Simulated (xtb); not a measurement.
# CH4ClGaS (SMILES C[S][GaH][Cl]) at 3 levels

We compute a comparison of 3 runs (GFN-FF, GFN2-xTB, GFN1-xTB) of CH4ClGaS. 

The calculation is run with xtb 6.7.1.

9 further runs of the same task are left out: 1 that didn't finish, 8 set aside as unsound or not needed.

**1. The system as given**

The species is CH4ClGaS (8 atoms), meant as a singlet with charge 0. SMILES: `C[S][GaH][Cl]`. Geometry: relaxed at PBE0-D4/def2-TZVP. This is one conformer, not always the lowest.

Bond lengths: C1–S2 1.818 Å, S2–Ga3 2.175 Å, Ga3–Cl4 2.152 Å, C1–H5 1.088 Å, C1–H6 1.089 Å, C1–H7 1.089 Å, Ga3–H8 1.550 Å. Angles: C1–S2–Ga3 103.9°, S2–Ga3–Cl4 116.4°, S2–C1–H5 111.5°, S2–C1–H6 107.3°, S2–C1–H7 109.5°, S2–Ga3–H8 124.6°, Cl4–Ga3–H8 119.0°, H5–C1–H6 109.5°, H5–C1–H7 109.5°, H6–C1–H7 109.4°.

**2. Energy and forces at GFN-FF (run 1)**

Input file mol.coord:

```
$coord
     -0.411771322556      2.528831499974     -0.637971539674  c
      1.420696100494      1.025554367834      1.849097012946  s
      0.855290044006     -2.993515154020      1.204133486612  ga
     -1.624030631503     -4.004518630694     -1.855522081770  cl
     -1.853821328258      1.264793695212     -1.380633906652  h
     -1.309769176978      4.190278708745      0.180468844902  h
      0.844140659870      3.109355365459     -2.160901823510  h
      2.079076682313     -5.120968825123      2.801330007145  h
$end
```

Run with:

```
$ xtb mol.coord --gff -c 0 --grad > run.log 2> xtb.err
```

Log:

```text
* xtb version 6.7.1
[...]
         ::                     SUMMARY                     ::
         :::::::::::::::::::::::::::::::::::::::::::::::::::::
         :: total energy              -0.805716899198 Eh    ::
         :: gradient norm              0.030270021896 Eh/a0 ::
         ::.................................................::
         :: bond energy               -0.828194138850 Eh    ::
         :: angle energy               0.001081844282 Eh    ::
         :: torsion energy             0.000742574042 Eh    ::
         :: repulsion energy           0.035456048308 Eh    ::
         :: electrostat energy        -0.009821206378 Eh    ::
         :: dispersion energy         -0.004312364205 Eh    ::
         :: HB energy                  0.000000000000 Eh    ::
         :: XB energy                  0.000000000000 Eh    ::
         :: bonded atm energy         -0.000669656397 Eh    ::
         :: external energy            0.000000000000 Eh    ::
         :: add. restraining           0.000000000000 Eh    ::
         :: total charge              -0.000000000000 e     ::
[...]
molecular dipole:
                 x           y           z       tot (Debye)
 q only:        0.166       0.479       0.179       1.367
           -------------------------------------------------
          | TOTAL ENERGY               -0.805716899198 Eh   |
          | GRADIENT NORM               0.030270021896 Eh/α |
           -------------------------------------------------
########################################################################
[WARNING] Runtime exception occurred
-1- gfnff_setup: Could not read topology file.
########################################################################
[...]
```

Standard error:

```text
normal termination of xtb
```

Wall time 0.022 s (1 thread of Intel Xeon 6975P-C (Granite Rapids), shared host).

**3. Energy and gradient at GFN2-xTB (run 2)**

Input file .CHRG:

```
0
```

Input file .UHF:

```
0
```

Input file mol.xyz:

```xyz
8
CH4ClGaS
C     -0.21790000     1.33820000    -0.33760000
S      0.75180000     0.54270000     0.97850000
Ga     0.45260000    -1.58410000     0.63720000
Cl    -0.85940000    -2.11910000    -0.98190000
H     -0.98100000     0.66930000    -0.73060000
H     -0.69310000     2.21740000     0.09550000
H      0.44670000     1.64540000    -1.14350000
H      1.10020000    -2.70990000     1.48240000
```

Run with:

```
$ xtb --json --grad --gfn 2 -- mol.xyz > mol.out 2> xtb.err
```

Log:

```text
* xtb version 6.7.1
[...]
          :  # basis functions                  38          :
[...]
          :  # electrons                        24          :
[...]
          :  Hamiltonian                  GFN2-xTB          :
[...]
          :  net charge                          0          :
          :  unpaired electrons                  0          :
[...]
   *** convergence criteria satisfied after 13 iterations ***
[...]
         ::                     SUMMARY                     ::
         :::::::::::::::::::::::::::::::::::::::::::::::::::::
         :: total energy             -13.252244053311 Eh    ::
         :: gradient norm              0.031351736618 Eh/a0 ::
         :: HOMO-LUMO gap              3.643273239969 eV    ::
         ::.................................................::
         :: SCC energy               -13.324269156443 Eh    ::
         :: -> isotropic ES            0.018392462510 Eh    ::
         :: -> anisotropic ES         -0.000463404922 Eh    ::
         :: -> anisotropic XC          0.004979129559 Eh    ::
         :: -> dispersion             -0.005535251263 Eh    ::
         :: repulsion energy           0.072025103132 Eh    ::
         :: add. restraining           0.000000000000 Eh    ::
         :: total charge              -0.000000000000 e     ::
         :::::::::::::::::::::::::::::::::::::::::::::::::::::
[...]
        12        2.0000           -0.3949043             -10.7459 (HOMO)
        13                         -0.2610165              -7.1026 (LUMO)
[...]
     #   Z          covCN         q      C6AA      α(0)
     1   6 C        3.745    -0.052    21.577     6.626
     2  16 S        1.836    -0.165   148.012    20.477
     3  31 Ga       2.565     0.130   215.439    32.916
     4  17 Cl       0.790    -0.145   103.550    15.566
     5   1 H        0.925     0.090     1.876     2.142
     6   1 H        0.925     0.076     2.016     2.220
     7   1 H        0.925     0.073     2.057     2.243
     8   1 H        0.906    -0.007     3.194     2.796
[...]
molecular dipole:
                 x           y           z       tot (Debye)
 q only:       -0.088       0.589      -0.135
   full:       -0.091       0.131      -0.169       0.592
molecular quadrupole (traceless):
[...]
          | TOTAL ENERGY              -13.252244053311 Eh   |
          | GRADIENT NORM               0.031351736618 Eh/α |
          | HOMO-LUMO GAP               3.643273239969 eV   |
           -------------------------------------------------
[...]
```

Standard error:

```text
normal termination of xtb
```

Wall time 0.034 s (1 thread of Intel Xeon 6975P-C (Granite Rapids), shared host).

**4. Energy and forces at GFN1-xTB (run 3)**

Input file struc.tmol:

```
$coord
     -0.411771322556      2.528831499974     -0.637971539674  c
      1.420696100494      1.025554367834      1.849097012946  s
      0.855290044006     -2.993515154020      1.204133486612  ga
     -1.624030631503     -4.004518630694     -1.855522081770  cl
     -1.853821328258      1.264793695212     -1.380633906652  h
     -1.309769176978      4.190278708745      0.180468844902  h
      0.844140659870      3.109355365459     -2.160901823510  h
      2.079076682313     -5.120968825123      2.801330007145  h
$end
```

Run with:

```
$ xtb --json --gfn 1 --grad -- struc.tmol > out.txt
```

Log:

```text
* xtb version 6.7.1
[...]
          :  # basis functions                  42          :
[...]
          :  # electrons                        24          :
[...]
          :  Hamiltonian                  GFN1-xTB          :
[...]
          :  net charge                          0          :
          :  unpaired electrons                  0          :
[...]
   *** convergence criteria satisfied after 10 iterations ***
[...]
         ::                     SUMMARY                     ::
         :::::::::::::::::::::::::::::::::::::::::::::::::::::
         :: total energy             -13.638668553114 Eh    ::
         :: gradient norm              0.012671333735 Eh/a0 ::
         :: HOMO-LUMO gap              5.772539998297 eV    ::
         ::.................................................::
         :: SCC energy               -13.716605175289 Eh    ::
         :: -> electrostatic           0.006592468003 Eh    ::
         :: repulsion energy           0.080899341287 Eh    ::
         :: dispersion energy         -0.002962719112 Eh    ::
         :: halogen bond corr.         0.000000000000 Eh    ::
         :: add. restraining           0.000000000000 Eh    ::
         :: total charge               0.000000000000 e     ::
         :::::::::::::::::::::::::::::::::::::::::::::::::::::
[...]
        12        2.0000           -0.4161919             -11.3252 (HOMO)
        13                         -0.2040549              -5.5526 (LUMO)
[...]
     #   Z sym  total        # sym  WBO       # sym  WBO       # sym  WBO
 ---------------------------------------------------------------------------
     1   6 c    3.983 --     6 h    0.993     7 h    0.991     5 h    0.979
                             2 s    0.966
     2  16 s    2.359 --     3 ga   1.221     1 c    0.966
     3  31 ga   3.305 --     2 s    1.221     4 cl   1.169     8 h    0.850
     4  17 cl   1.309 --     3 ga   1.169
     5   1 h    1.014 --     1 c    0.979
     6   1 h    1.012 --     1 c    0.993
     7   1 h    1.014 --     1 c    0.991
     8   1 h    0.994 --     3 ga   0.850
 ---------------------------------------------------------------------------
[...]
          | TOTAL ENERGY              -13.638668553114 Eh   |
          | GRADIENT NORM               0.012671333735 Eh/α |
          | HOMO-LUMO GAP               5.772539998297 eV   |
           -------------------------------------------------
[...]
```

Standard error:

```text
normal termination of xtb
```

It took 0.034 s on 1 thread of Intel Xeon 6975P-C (Granite Rapids), shared host.

**5. The series**

| run | level | energy (Eh) | dipole moment (D) | dispersion energy (kJ/mol) | largest force (eV/Å) | wall time |
| --- | --- | --- | --- | --- | --- | --- |
| 1 | GFN-FF | -0.805717 | 1.37 | -11.32 | 1.074 | 0.022 s |
| 2 | GFN2-xTB | -13.252244 | 0.59 | -14.53 | 1.137 | 0.034 s |
| 3 | GFN1-xTB | -13.638669 | 1.28 | -7.78 | 0.497 | 0.034 s |

**6. Summary of results**

| quantity | value |
| --- | --- |
| run 3: total energy | -13.63867 Eh |
| run 3: dipole moment | 1.28 D |
| run 3: HOMO energy | -11.33 eV |
| run 3: LUMO energy | -5.55 eV |
| run 3: HOMO–LUMO gap | 5.77 eV |
| run 3: dispersion energy | -7.78 kJ/mol |
| run 3: largest force on an atom | 0.497 eV/Å |

The dipole moment (its size) runs from 0.59 D (GFN2-xTB) to 1.37 D (GFN-FF). Force-field and semi-empirical energies have zeros of their own, so their totals don't compare. All runs together took 0.09 s, the longest 0.034 s.
